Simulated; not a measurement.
# CH6BFOSi: comparison of dispersion corrections

The task is a comparison of dispersion corrections, for CH6BFOSi.

All numbers are computed with an electronic-structure code, driven from Python. The levels of theory stand in the script.

## (1) Starting point

Bond lengths: O1–B2 1.404 Å, B2–Si3 1.927 Å, Si3–C4 1.857 Å, C4–F5 1.344 Å, O1–H6 1.043 Å, B2–H7 1.201 Å, Si3–H8 1.434 Å, Si3–H9 1.524 Å, C4–H10 1.067 Å, C4–H11 1.183 Å. Angles (14 of 16 angles, heavy atoms first): O1–B2–Si3 118.0°, B2–Si3–C4 111.8°, Si3–C4–F5 112.3°, O1–B2–H7 122.4°, Si3–B2–H7 119.6°, B2–O1–H6 105.9°, B2–Si3–H8 111.1°, B2–Si3–H9 107.3°, C4–Si3–H8 111.7°, C4–Si3–H9 107.7°, Si3–C4–H10 110.2°, Si3–C4–H11 103.8°, F5–C4–H10 114.1°, F5–C4–H11 107.9°.

ch6bfosi.xyz, read by the script:

```xyz
11

O    -1.90420    0.78070    1.02560
B    -0.52950    0.71950    1.30300
Si    0.50920   -0.64990    0.43100
C     0.54220   -0.42290   -1.41160
F     0.98720    0.79400   -1.76720
H    -2.00660    1.45890    0.23980
H     0.00690    1.47690    2.06490
H     0.04920   -1.95800    0.79500
H     1.94090   -0.52650    0.93880
H     1.06630   -1.23010   -1.87310
H    -0.59630   -0.49970   -1.72550
```

## (2) The script

File disp_ch6bfosi.py:

```python
"""Size of D3 and D4 in CH6BFOSi."""

import logging
import sys
import warnings

import dft

logging.basicConfig(stream=sys.stdout, format="%(name)s: %(message)s")
log = logging.getLogger("ch6bfosi")
log.setLevel(logging.INFO)

warnings.simplefilter("ignore", dft.DeckWarning)

molecule = dft.Crystal.molecule_from_extxyz("ch6bfosi.xyz")

calculation = molecule.calculation().basis(gaussian="def2-SVP")
for name in ["blyp", "revpbe"]:
    for correction in ("d3bj", "d4"):
        data = calculation.functional(name, dispersion=correction).run().report
        log.info(f"{name:8s} {correction:5s} total {data['free_energy_ev']:.5f} eV, of which dispersion {1000 * data['dispersion']['energy']['ev']:.2f} meV")
```

## (3) The input behind the calls

The package turns the script's settings into the engine's input (first run):

```yaml
crystal:
  periodic: [false, false, false]
  atoms:
    - { symbol: O, position_ang: [-1.9042, 0.7807, 1.0256] }
    - { symbol: B, position_ang: [-0.5295, 0.7195, 1.303] }
    - { symbol: Si, position_ang: [0.5092, -0.6499, 0.431] }
    - { symbol: C, position_ang: [0.5422, -0.4229, -1.4116] }
    - { symbol: F, position_ang: [0.9872, 0.794, -1.7672] }
    - { symbol: H, position_ang: [-2.0066, 1.4589, 0.2398] }
    - { symbol: H, position_ang: [0.0069, 1.4769, 2.0649] }
    - { symbol: H, position_ang: [0.0492, -1.958, 0.795] }
    - { symbol: H, position_ang: [1.9409, -0.5265, 0.9388] }
    - { symbol: H, position_ang: [1.0663, -1.2301, -1.8731] }
    - { symbol: H, position_ang: [-0.5963, -0.4997, -1.7255] }
basis:
  gaussian:
    orbitals: def2-SVP
hamiltonian:
  xc: blyp
  dispersion: d3bj
```

## (4) Running it

Launch:

```
python disp_ch6bfosi.py
```

Standard output:

```text
ch6bfosi: blyp     d3bj  total -14442.66093 eV, of which dispersion -444.19 meV
ch6bfosi: blyp     d4    total -14442.65549 eV, of which dispersion -438.75 meV
ch6bfosi: revpbe   d3bj  total -14440.87468 eV, of which dispersion -510.34 meV
ch6bfosi: revpbe   d4    total -14440.97449 eV, of which dispersion -610.16 meV
```

Run time: 12 s. Hardware: 1 thread of Arm Neoverse V1, shared host; peak memory 0.19 GiB.

## (5) Inputs of later runs

The engine's inputs for the other runs:

Run 2, against run 1:

```diff
@@ -20 +20 @@
-  dispersion: d3bj
+  dispersion: d4
```

Run 3, against run 1:

```diff
@@ -19 +19 @@
-  xc: blyp
+  xc: revpbe
```

Run 4, against run 1:

```diff
@@ -19,2 +19,2 @@
-  xc: blyp
-  dispersion: d3bj
+  xc: revpbe
+  dispersion: d4
```

## (6) What each run gave

One row for each of the 4 runs:

| run | functional | dispersion | energy (eV) | SCF cycles | CPU time (s) |
| --- | --- | --- | --- | --- | --- |
| 1 | blyp | d3bj | -14442.6609 | 18 | 2.8 |
| 2 | blyp | d4 | -14442.6555 | 18 | 2.8 |
| 3 | revpbe | d3bj | -14440.8747 | 18 | 2.8 |
| 4 | revpbe | d4 | -14440.9745 | 18 | 2.8 |

Totals hang on method, basis and potentials, so only like runs compare.

## (7) What came out

| quantity | value |
| --- | --- |
| dispersion energy | -610.16 to -438.75 meV |
| runs compared | 4 |

**Reading.** The dispersion term depends on the functional it is damped for, so it isn't a property of the molecule alone. All 4 runs converged. The geometry is a force-field or estimated start, not a minimum of this method, and the basis set is short of its limit. D4 holds the three-body term, and d3bj doesn't.
